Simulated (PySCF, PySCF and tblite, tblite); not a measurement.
# C₇H₇NO: a scan of ring puckering, part 2 of 4

PySCF and tblite. Atoms count from 0. The steps go on from the part before.

## 9. Shieldings, coordinate held at 7.6: PBE0/pcSseg-1 in cyclohexane

Job settings and geometry (Å):

```
{"job": {"kind": "nmr", "xc": "PBE0", "basis": "pcSseg-1", "solvent": "cyclohexane", "every": 1, "pop": false}, "charge": 0, "multiplicity": 1}
C      1.447946    -1.248343     1.130548
C      0.551579    -0.652707     0.375036
C     -0.348716    -1.087366    -0.747383
C     -1.068237     0.282694    -0.660202
C     -2.390010     0.215436    -0.111766
N     -3.435223     0.143519     0.347033
C      0.005377     0.763897     0.346865
C      1.011479     1.714431    -0.232017
O      0.998741     2.135150    -1.352869
H      1.685658    -2.290288     1.000262
H      1.970213    -0.726610     1.914346
H     -0.969212    -1.958325    -0.537851
H      0.170240    -1.237636    -1.693000
H     -1.077158     0.862090    -1.587002
H     -0.353321     1.138667     1.307725
H      1.818914     1.973722     0.479025
```

Log:

```text
coarse grid: 14096 points
cycle   1  E = -400.1390112301  dE =  1.558e+00  |g| = 8.286e-01  |ddm| = 3.848e+00
cycle   2  E = -399.6933880397  dE =  4.456e-01  |g| = 1.714e+00  |ddm| = 2.262e+00
cycle   3  E = -400.2784558996  dE = -5.851e-01  |g| = 1.342e-01  |ddm| = 1.668e+00
cycle   4  E = -400.2821951376  dE = -3.739e-03  |g| = 6.516e-02  |ddm| = 1.825e-01
cycle   5  E = -400.2830305759  dE = -8.354e-04  |g| = 3.161e-02  |ddm| = 7.652e-02
cycle   6  E = -400.2832254345  dE = -1.949e-04  |g| = 7.209e-03  |ddm| = 2.549e-02
cycle   7  E = -400.2832355593  dE = -1.012e-05  |g| = 2.557e-03  |ddm| = 6.540e-03
cycle   8  E = -400.2832368010  dE = -1.242e-06  |g| = 8.866e-04  |ddm| = 2.489e-03
final grid: 138264 points
cycle   9  E = -400.3484158000  dE = -2.539e-05  |g| = 1.159e-02  |ddm| = 3.559e-02
cycle  10  E = -400.3483574246  dE =  5.838e-05  |g| = 2.117e-02  |ddm| = 2.593e-02
cycle  11  E = -400.3484425938  dE = -8.517e-05  |g| = 2.360e-03  |ddm| = 1.722e-02
cycle  12  E = -400.3484437802  dE = -1.186e-06  |g| = 3.323e-04  |ddm| = 1.935e-03
cycle  13  E = -400.3484437944  dE = -1.427e-08  |g| = 2.287e-04  |ddm| = 3.881e-04
cycle  14  E = -400.3484438052  dE = -1.077e-08  |g| = 6.212e-05  |ddm| = 2.020e-04
cycle  15  E = -400.3484438060  dE = -8.199e-10  |g| = 1.353e-05  |ddm| = 5.863e-05
converged SCF energy = -400.3484438060

GIAO shielding tensors (ppm)
atom      isotropic    diamagn.    paramagn.     s11        s22        s33       span
  0 C       66.500     252.960    -186.460    -44.323     79.753    164.070    208.393
  1 C       39.277     262.264    -222.987    -71.277     52.083    137.025    208.302
  2 C      150.470     246.189     -95.719    135.057    147.028    169.326     34.269
  3 C      172.787     252.632     -79.845    160.160    176.228    181.973     21.813
  4 C       57.736     259.101    -201.365    -62.778    -58.421    294.406    357.183
  5 N      -24.129     341.084    -365.212   -186.179   -176.298    290.091    476.271
  6 C      123.081     252.128    -129.047     98.250    124.558    146.436     48.187
  7 C      -12.493     247.020    -259.513   -105.127    -27.476     95.124    200.250
  8 O     -304.525     399.924    -704.449   -879.276   -415.436    381.137   1260.414
  9 H       26.096      29.793      -3.697     22.845     25.220     30.223      7.378
 10 H       25.996      30.717      -4.721     22.300     25.258     30.430      8.130
 11 H       28.671      29.873      -1.203     25.204     27.483     33.326      8.122
 12 H       28.585      29.383      -0.798     25.240     26.977     33.538      8.299
 13 H       27.957      29.554      -1.597     23.210     27.223     33.438     10.228
 14 H       27.600      32.075      -4.476     24.191     27.401     31.206      7.015
 15 H       21.851      27.916      -6.065     19.894     20.750     24.910      5.017
```

It took 25 s on 1 thread of Arm Neoverse V1, shared host; peak memory 1 GiB.

Key values: HOMO -7.63 eV, LUMO -1.19 eV; dipole 4.31 D.

## 10. Shieldings, coordinate held at 34.3: PBE0/pcSseg-1 in cyclohexane

Job settings and geometry (Å):

```
{"job": {"kind": "nmr", "xc": "PBE0", "basis": "pcSseg-1", "solvent": "cyclohexane", "every": 1, "pop": false}, "charge": 0, "multiplicity": 1}
C      0.916437    -1.354190     1.378464
C      0.483628    -0.622611     0.381873
C     -0.103105    -0.823379    -0.980579
C     -1.074800     0.302855    -0.541542
C     -2.127696    -0.152512     0.315357
N     -2.968097    -0.513062     1.001545
C      0.129328     0.891347     0.233465
C      1.112923     1.663984    -0.575281
O      1.078429     1.818791    -1.763908
H      0.981246    -2.425376     1.290821
H      1.191697    -0.923717     2.325854
H     -0.531495    -1.799753    -1.210523
H      0.542173    -0.492917    -1.787753
H     -1.485164     0.932636    -1.339452
H     -0.076039     1.415155     1.171426
H      1.922773     2.098492     0.041782
```

Log:

```text
coarse grid: 14096 points
cycle   1  E = -400.1198870307  dE =  1.604e+00  |g| = 8.326e-01  |ddm| = 3.844e+00
cycle   2  E = -399.6563684847  dE =  4.635e-01  |g| = 1.739e+00  |ddm| = 2.277e+00
cycle   3  E = -400.2604178490  dE = -6.040e-01  |g| = 1.377e-01  |ddm| = 1.698e+00
cycle   4  E = -400.2641492114  dE = -3.731e-03  |g| = 7.252e-02  |ddm| = 1.918e-01
cycle   5  E = -400.2651339108  dE = -9.847e-04  |g| = 3.614e-02  |ddm| = 8.277e-02
cycle   6  E = -400.2653899673  dE = -2.561e-04  |g| = 7.049e-03  |ddm| = 2.825e-02
cycle   7  E = -400.2653996449  dE = -9.678e-06  |g| = 2.565e-03  |ddm| = 6.306e-03
final grid: 138264 points
cycle   8  E = -400.3309232644  dE = -1.887e-05  |g| = 1.419e-02  |ddm| = 4.161e-02
cycle   9  E = -400.3308202766  dE =  1.030e-04  |g| = 2.706e-02  |ddm| = 3.377e-02
cycle  10  E = -400.3309641633  dE = -1.439e-04  |g| = 2.251e-03  |ddm| = 2.215e-02
cycle  11  E = -400.3309652564  dE = -1.093e-06  |g| = 3.714e-04  |ddm| = 1.955e-03
cycle  12  E = -400.3309652739  dE = -1.752e-08  |g| = 2.399e-04  |ddm| = 3.866e-04
cycle  13  E = -400.3309652854  dE = -1.146e-08  |g| = 7.068e-05  |ddm| = 2.125e-04
cycle  14  E = -400.3309652863  dE = -9.608e-10  |g| = 2.413e-05  |ddm| = 7.071e-05
converged SCF energy = -400.3309652863

GIAO shielding tensors (ppm)
atom      isotropic    diamagn.    paramagn.     s11        s22        s33       span
  0 C       78.407     254.554    -176.147    -21.879     92.290    164.809    186.688
  1 C       39.604     262.542    -222.938    -67.340     45.418    140.734    208.074
  2 C      145.515     247.582    -102.067    121.375    148.493    166.677     45.302
  3 C      163.323     251.596     -88.272    153.149    161.422    175.399     22.251
  4 C       58.343     259.974    -201.631    -59.640    -55.448    290.118    349.758
  5 N      -23.932     341.379    -365.311   -195.018   -183.432    306.656    501.674
  6 C      120.142     252.461    -132.318     88.090    123.829    148.508     60.417
  7 C      -15.341     245.861    -261.202   -107.263    -36.153     97.393    204.656
  8 O     -323.039     400.539    -723.578   -919.605   -430.709    381.198   1300.803
  9 H       26.258      30.163      -3.905     23.496     24.989     30.289      6.792
 10 H       26.185      31.115      -4.930     23.301     25.073     30.179      6.878
 11 H       29.180      30.581      -1.402     26.048     26.326     35.165      9.116
 12 H       28.353      30.389      -2.036     24.336     28.617     32.107      7.771
 13 H       28.349      29.505      -1.156     22.853     27.547     34.647     11.793
 14 H       27.918      32.869      -4.951     24.551     26.500     32.703      8.152
 15 H       21.669      27.205      -5.536     19.400     20.456     25.153      5.753
```

Run time: 27 s. Hardware: 1 thread of Arm Neoverse V1, shared host; peak memory 0.89 GiB.

In short: HOMO -7.64 eV, LUMO -1.37 eV; dipole 3.16 D.

## 11. Shieldings, coordinate held at -28.6: PBE0/pcSseg-1 in cyclohexane

Job settings and geometry (Å):

```
{"job": {"kind": "nmr", "xc": "PBE0", "basis": "pcSseg-1", "solvent": "cyclohexane", "every": 1, "pop": false}, "charge": 0, "multiplicity": 1}
C      1.864379    -1.141842     0.489040
C      0.626511    -0.733421     0.342437
C     -0.641757    -1.312745    -0.213849
C     -0.919959     0.121666    -0.726813
C     -2.291750     0.539988    -0.773161
N     -3.391623     0.853522    -0.764759
C     -0.083628     0.627434     0.477502
C      0.774939     1.832851     0.270897
O      0.959299     2.369701    -0.784698
H      2.144248    -2.153844     0.248578
H      2.646995    -0.491374     0.838941
H     -1.345418    -1.606412     0.562802
H     -0.556574    -2.106647    -0.955159
H     -0.415253     0.343008    -1.667688
H     -0.655147     0.690862     1.402501
H      1.276975     2.182995     1.194977
```

Log:

```text
coarse grid: 14096 points
cycle   1  E = -400.1304287039  dE =  1.567e+00  |g| = 8.314e-01  |ddm| = 3.872e+00
cycle   2  E = -399.6723547096  dE =  4.581e-01  |g| = 1.729e+00  |ddm| = 2.336e+00
cycle   3  E = -400.2720683094  dE = -5.997e-01  |g| = 1.273e-01  |ddm| = 1.718e+00
cycle   4  E = -400.2753177363  dE = -3.249e-03  |g| = 6.553e-02  |ddm| = 1.640e-01
cycle   5  E = -400.2761415716  dE = -8.238e-04  |g| = 3.315e-02  |ddm| = 7.179e-02
cycle   6  E = -400.2763557094  dE = -2.141e-04  |g| = 6.868e-03  |ddm| = 2.629e-02
cycle   7  E = -400.2763649294  dE = -9.220e-06  |g| = 2.465e-03  |ddm| = 6.353e-03
final grid: 138264 points
cycle   8  E = -400.3414547605  dE = -1.851e-05  |g| = 1.442e-02  |ddm| = 4.358e-02
cycle   9  E = -400.3413494060  dE =  1.054e-04  |g| = 2.749e-02  |ddm| = 3.262e-02
cycle  10  E = -400.3414965047  dE = -1.471e-04  |g| = 2.175e-03  |ddm| = 2.158e-02
cycle  11  E = -400.3414975573  dE = -1.053e-06  |g| = 2.703e-04  |ddm| = 1.845e-03
cycle  12  E = -400.3414975691  dE = -1.180e-08  |g| = 1.512e-04  |ddm| = 3.353e-04
cycle  13  E = -400.3414975734  dE = -4.268e-09  |g| = 6.295e-05  |ddm| = 1.346e-04
cycle  14  E = -400.3414975742  dE = -8.004e-10  |g| = 1.724e-05  |ddm| = 5.801e-05
converged SCF energy = -400.3414975742

GIAO shielding tensors (ppm)
atom      isotropic    diamagn.    paramagn.     s11        s22        s33       span
  0 C       76.743     253.911    -177.169    -26.190     89.021    167.397    193.587
  1 C       32.977     263.553    -230.577    -74.651     36.202    137.379    212.031
  2 C      146.919     248.145    -101.226    132.382    147.169    161.206     28.824
  3 C      170.047     250.878     -80.831    150.912    166.926    192.304     41.392
  4 C       59.809     258.579    -198.771    -58.289    -57.069    294.784    353.074
  5 N      -21.044     341.142    -362.186   -180.417   -177.947    295.232    475.649
  6 C      120.399     254.275    -133.876     98.441    116.320    146.436     47.995
  7 C      -18.655     246.052    -264.707   -110.590    -46.353    100.978    211.568
  8 O     -353.202     400.198    -753.400   -998.794   -440.672    379.861   1378.654
  9 H       26.351      29.638      -3.287     23.447     25.219     30.388      6.941
 10 H       26.476      30.816      -4.340     23.400     24.906     31.122      7.722
 11 H       28.744      29.800      -1.056     26.482     27.100     32.652      6.170
 12 H       29.009      30.133      -1.124     25.492     26.621     34.915      9.424
 13 H       28.536      30.096      -1.560     25.015     27.252     33.341      8.326
 14 H       27.612      31.956      -4.344     24.875     27.073     30.888      6.012
 15 H       21.423      27.572      -6.150     18.950     20.279     25.039      6.089
```

Run time: 27 s. Hardware: 1 thread of Arm Neoverse V1, shared host; peak memory 1 GiB.

This run: HOMO -7.74 eV, LUMO -1.18 eV; dipole 5.33 D.

## 12. Shieldings, coordinate held at -15: PBE0/pcSseg-1 in cyclohexane

Job settings and geometry (Å):

```
{"job": {"kind": "nmr", "xc": "PBE0", "basis": "pcSseg-1", "solvent": "cyclohexane", "every": 1, "pop": false}, "charge": 0, "multiplicity": 1}
C      1.762547    -1.177324     0.759391
C      0.605080    -0.705180     0.354015
C     -0.542968    -1.265072    -0.437409
C     -0.992703     0.189370    -0.716820
C     -2.386727     0.464673    -0.528811
N     -3.496727     0.662497    -0.336124
C     -0.050903     0.668723     0.417790
C      0.869232     1.802080     0.085325
O      0.952875     2.327065    -0.988040
H      2.042135    -2.198558     0.563440
H      2.475548    -0.575516     1.295575
H     -1.256536    -1.805931     0.183834
H     -0.291046    -1.872156    -1.305072
H     -0.657622     0.569499    -1.684395
H     -0.553382     0.846040     1.370591
H      1.519456     2.100134     0.930428
```

Log:

```text
coarse grid: 14096 points
cycle   1  E = -400.1370599670  dE =  1.557e+00  |g| = 8.291e-01  |ddm| = 3.872e+00
cycle   2  E = -399.6880751381  dE =  4.490e-01  |g| = 1.718e+00  |ddm| = 2.310e+00
cycle   3  E = -400.2773639736  dE = -5.893e-01  |g| = 1.306e-01  |ddm| = 1.699e+00
cycle   4  E = -400.2808771410  dE = -3.513e-03  |g| = 6.432e-02  |ddm| = 1.706e-01
cycle   5  E = -400.2816841729  dE = -8.070e-04  |g| = 3.199e-02  |ddm| = 7.343e-02
cycle   6  E = -400.2818837369  dE = -1.996e-04  |g| = 7.024e-03  |ddm| = 2.572e-02
cycle   7  E = -400.2818933778  dE = -9.641e-06  |g| = 2.490e-03  |ddm| = 6.406e-03
final grid: 138264 points
cycle   8  E = -400.3475053517  dE = -1.209e-05  |g| = 1.474e-02  |ddm| = 3.780e-02
cycle   9  E = -400.3473946574  dE =  1.107e-04  |g| = 2.814e-02  |ddm| = 3.357e-02
cycle  10  E = -400.3475490887  dE = -1.544e-04  |g| = 2.225e-03  |ddm| = 2.233e-02
cycle  11  E = -400.3475502024  dE = -1.114e-06  |g| = 2.446e-04  |ddm| = 1.920e-03
cycle  12  E = -400.3475502115  dE = -9.119e-09  |g| = 1.468e-04  |ddm| = 2.992e-04
cycle  13  E = -400.3475502155  dE = -4.048e-09  |g| = 6.018e-05  |ddm| = 1.284e-04
cycle  14  E = -400.3475502163  dE = -7.274e-10  |g| = 1.665e-05  |ddm| = 5.578e-05
converged SCF energy = -400.3475502163

GIAO shielding tensors (ppm)
atom      isotropic    diamagn.    paramagn.     s11        s22        s33       span
  0 C       69.896     252.841    -182.945    -39.435     82.687    166.436    205.871
  1 C       35.950     263.930    -227.980    -72.503     42.514    137.838    210.342
  2 C      149.651     246.622     -96.970    137.556    144.922    166.477     28.921
  3 C      173.047     251.705     -78.658    155.213    174.565    189.362     34.149
  4 C       58.486     259.246    -200.759    -60.421    -59.493    295.373    355.795
  5 N      -22.978     341.119    -364.097   -180.804   -177.664    289.534    470.339
  6 C      123.347     253.094    -129.747    106.418    118.130    145.492     39.073
  7 C      -15.819     247.010    -262.829   -108.007    -39.549    100.099    208.106
  8 O     -330.620     400.021    -730.641   -947.458   -426.207    381.806   1329.264
  9 H       26.208      29.613      -3.405     23.026     25.320     30.278      7.252
 10 H       26.189      30.649      -4.460     22.732     24.944     30.890      8.158
 11 H       28.548      29.496      -0.948     25.690     27.510     32.446      6.756
 12 H       28.789      29.769      -0.980     25.112     26.954     34.301      9.188
 13 H       28.050      29.682      -1.632     24.618     26.470     33.061      8.442
 14 H       27.365      31.617      -4.252     24.111     27.464     30.519      6.407
 15 H       21.535      27.883      -6.348     19.558     20.145     24.903      5.346
```

It took 27 s on 1 thread of Arm Neoverse V1, shared host; peak memory 1 GiB.

In short: HOMO -7.68 eV, LUMO -1.13 eV; dipole 5.07 D.

## 13. Shieldings, coordinate held at 0.1: PBE0/pcSseg-1 in cyclohexane

Job settings and geometry (Å):

```
{"job": {"kind": "nmr", "xc": "PBE0", "basis": "pcSseg-1", "solvent": "cyclohexane", "every": 1, "pop": false}, "charge": 0, "multiplicity": 1}
C      1.569254    -1.224096     1.020456
C      0.571444    -0.671329     0.365942
C     -0.416812    -1.157986    -0.656693
C     -1.047915     0.257158    -0.684593
C     -2.411196     0.310121    -0.246261
N     -3.490195     0.329742     0.132833
C     -0.014684     0.729970     0.368775
C      0.970522     1.747502    -0.125401
O      0.987403     2.212278    -1.228820
H      1.830821    -2.257601     0.869262
H      2.158872    -0.673844     1.733499
H     -1.084342    -1.940933    -0.296247
H      0.022253    -1.474609    -1.601674
H     -0.937967     0.784989    -1.635676
H     -0.422386     1.042357     1.332699
H      1.733201     2.014613     0.630649
```

Log:

```text
coarse grid: 14096 points
cycle   1  E = -400.1393460165  dE =  1.552e+00  |g| = 8.285e-01  |ddm| = 3.853e+00
cycle   2  E = -399.6934783503  dE =  4.459e-01  |g| = 1.714e+00  |ddm| = 2.272e+00
cycle   3  E = -400.2789245596  dE = -5.854e-01  |g| = 1.331e-01  |ddm| = 1.673e+00
cycle   4  E = -400.2826204384  dE = -3.696e-03  |g| = 6.428e-02  |ddm| = 1.790e-01
cycle   5  E = -400.2834360812  dE = -8.156e-04  |g| = 3.128e-02  |ddm| = 7.512e-02
cycle   6  E = -400.2836267950  dE = -1.907e-04  |g| = 7.181e-03  |ddm| = 2.530e-02
cycle   7  E = -400.2836368702  dE = -1.008e-05  |g| = 2.524e-03  |ddm| = 6.520e-03
cycle   8  E = -400.2836380700  dE = -1.200e-06  |g| = 8.975e-04  |ddm| = 2.477e-03
final grid: 138264 points
cycle   9  E = -400.3483875196  dE = -2.424e-05  |g| = 1.183e-02  |ddm| = 3.751e-02
cycle  10  E = -400.3483261900  dE =  6.133e-05  |g| = 2.166e-02  |ddm| = 2.619e-02
cycle  11  E = -400.3484153727  dE = -8.918e-05  |g| = 2.392e-03  |ddm| = 1.751e-02
cycle  12  E = -400.3484165944  dE = -1.222e-06  |g| = 3.364e-04  |ddm| = 1.953e-03
cycle  13  E = -400.3484166096  dE = -1.519e-08  |g| = 2.247e-04  |ddm| = 3.815e-04
cycle  14  E = -400.3484166199  dE = -1.034e-08  |g| = 6.199e-05  |ddm| = 1.979e-04
cycle  15  E = -400.3484166207  dE = -8.184e-10  |g| = 1.348e-05  |ddm| = 5.936e-05
converged SCF energy = -400.3484166207

GIAO shielding tensors (ppm)
atom      isotropic    diamagn.    paramagn.     s11        s22        s33       span
  0 C       66.421     252.697    -186.276    -44.934     79.377    164.820    209.754
  1 C       38.564     262.488    -223.924    -71.658     49.842    137.508    209.166
  2 C      150.786     246.305     -95.519    137.966    145.171    169.221     31.255
  3 C      173.894     252.536     -78.642    159.364    177.371    184.946     25.582
  4 C       57.825     259.314    -201.489    -62.436    -59.270    295.181    357.618
  5 N      -23.943     341.088    -365.032   -183.111   -176.462    287.744    470.855
  6 C      123.748     252.405    -128.656    102.635    122.686    145.925     43.290
  7 C      -13.078     247.196    -260.274   -105.734    -30.019     96.520    202.254
  8 O     -309.161     399.940    -709.101   -893.079   -416.308    381.903   1274.981
  9 H       26.116      29.707      -3.591     22.832     25.284     30.232      7.400
 10 H       26.026      30.659      -4.633     22.299     25.173     30.605      8.306
 11 H       28.559      29.669      -1.110     25.224     27.617     32.837      7.613
 12 H       28.588      29.442      -0.854     24.990     27.039     33.736      8.746
 13 H       27.867      29.482      -1.615     23.632     26.755     33.214      9.582
 14 H       27.460      31.836      -4.376     24.068     27.487     30.827      6.759
 15 H       21.776      27.976      -6.200     19.953     20.513     24.862      4.909
```

Wall time 28 s (1 thread of Arm Neoverse V1, shared host); peak memory 1 GiB.

In short: HOMO -7.64 eV, LUMO -1.15 eV; dipole 4.58 D.

## 14. Shieldings, coordinate held at 15: PBE0/pcSseg-1 in cyclohexane

Job settings and geometry (Å):

```
{"job": {"kind": "nmr", "xc": "PBE0", "basis": "pcSseg-1", "solvent": "cyclohexane", "every": 1, "pop": false}, "charge": 0, "multiplicity": 1}
C      1.308447    -1.276371     1.222625
C      0.530579    -0.633056     0.381114
C     -0.279505    -1.006357    -0.827693
C     -1.081038     0.306017    -0.633492
C     -2.342705     0.110532     0.016099
N     -3.340517    -0.058878     0.548688
C      0.029991     0.802282     0.324777
C      1.047282     1.683659    -0.336240
O      1.026684     2.024654    -1.483927
H      1.507570    -2.328209     1.108478
H      1.763304    -0.784612     2.065500
H     -0.843350    -1.936182    -0.763926
H      0.302344    -0.996115    -1.748170
H     -1.208972     0.921640    -1.527922
H     -0.278645     1.234081     1.279283
H      1.870724     1.972404     0.344428
```

Log:

```text
coarse grid: 14096 points
cycle   1  E = -400.1377851656  dE =  1.566e+00  |g| = 8.289e-01  |ddm| = 3.846e+00
cycle   2  E = -399.6908265350  dE =  4.470e-01  |g| = 1.716e+00  |ddm| = 2.265e+00
cycle   3  E = -400.2772320315  dE = -5.864e-01  |g| = 1.350e-01  |ddm| = 1.676e+00
cycle   4  E = -400.2809822567  dE = -3.750e-03  |g| = 6.662e-02  |ddm| = 1.862e-01
cycle   5  E = -400.2818477443  dE = -8.655e-04  |g| = 3.238e-02  |ddm| = 7.838e-02
cycle   6  E = -400.2820525195  dE = -2.048e-04  |g| = 7.210e-03  |ddm| = 2.602e-02
cycle   7  E = -400.2820626147  dE = -1.010e-05  |g| = 2.589e-03  |ddm| = 6.521e-03
cycle   8  E = -400.2820639001  dE = -1.285e-06  |g| = 8.732e-04  |ddm| = 2.492e-03
final grid: 138264 points
cycle   9  E = -400.3476672361  dE = -2.638e-05  |g| = 1.151e-02  |ddm| = 3.628e-02
cycle  10  E = -400.3476096458  dE =  5.759e-05  |g| = 2.101e-02  |ddm| = 2.616e-02
cycle  11  E = -400.3476936486  dE = -8.400e-05  |g| = 2.368e-03  |ddm| = 1.724e-02
cycle  12  E = -400.3476948426  dE = -1.194e-06  |g| = 3.400e-04  |ddm| = 1.933e-03
cycle  13  E = -400.3476948571  dE = -1.449e-08  |g| = 2.367e-04  |ddm| = 3.982e-04
cycle  14  E = -400.3476948686  dE = -1.159e-08  |g| = 5.972e-05  |ddm| = 2.101e-04
cycle  15  E = -400.3476948694  dE = -7.506e-10  |g| = 1.367e-05  |ddm| = 5.717e-05
converged SCF energy = -400.3476948694

GIAO shielding tensors (ppm)
atom      isotropic    diamagn.    paramagn.     s11        s22        s33       span
  0 C       67.813     253.377    -185.564    -41.844     81.765    163.518    205.362
  1 C       39.552     262.450    -222.898    -70.637     52.373    136.921    207.558
  2 C      149.415     246.126     -96.711    131.261    148.261    168.723     37.462
  3 C      170.410     252.482     -82.071    159.802    173.424    178.005     18.204
  4 C       57.681     259.018    -201.337    -62.715    -57.449    293.208    355.923
  5 N      -24.187     341.132    -365.319   -190.139   -176.407    293.984    484.123
  6 C      122.002     251.846    -129.844     93.735    125.040    147.232     53.496
  7 C      -12.691     246.790    -259.481   -105.068    -28.210     95.205    200.273
  8 O     -303.805     400.072    -703.877   -876.224   -416.549    381.359   1257.583
  9 H       26.090      29.906      -3.816     22.908     25.144     30.218      7.310
 10 H       26.008      30.812      -4.804     22.441     25.278     30.304      7.863
 11 H       28.819      30.138      -1.319     25.351     27.227     33.878      8.527
 12 H       28.618      29.461      -0.843     25.673     26.880     33.301      7.628
 13 H       28.088      29.600      -1.512     22.923     27.659     33.682     10.759
 14 H       27.703      32.364      -4.661     24.286     27.211     31.611      7.325
 15 H       21.848      27.785      -5.937     19.801     20.737     25.004      5.203
```

Run time: 28 s. Hardware: 1 thread of Arm Neoverse V1, shared host; peak memory 1 GiB.

In short: HOMO -7.61 eV, LUMO -1.25 eV; dipole 3.98 D.

[end of part 2 of 4]
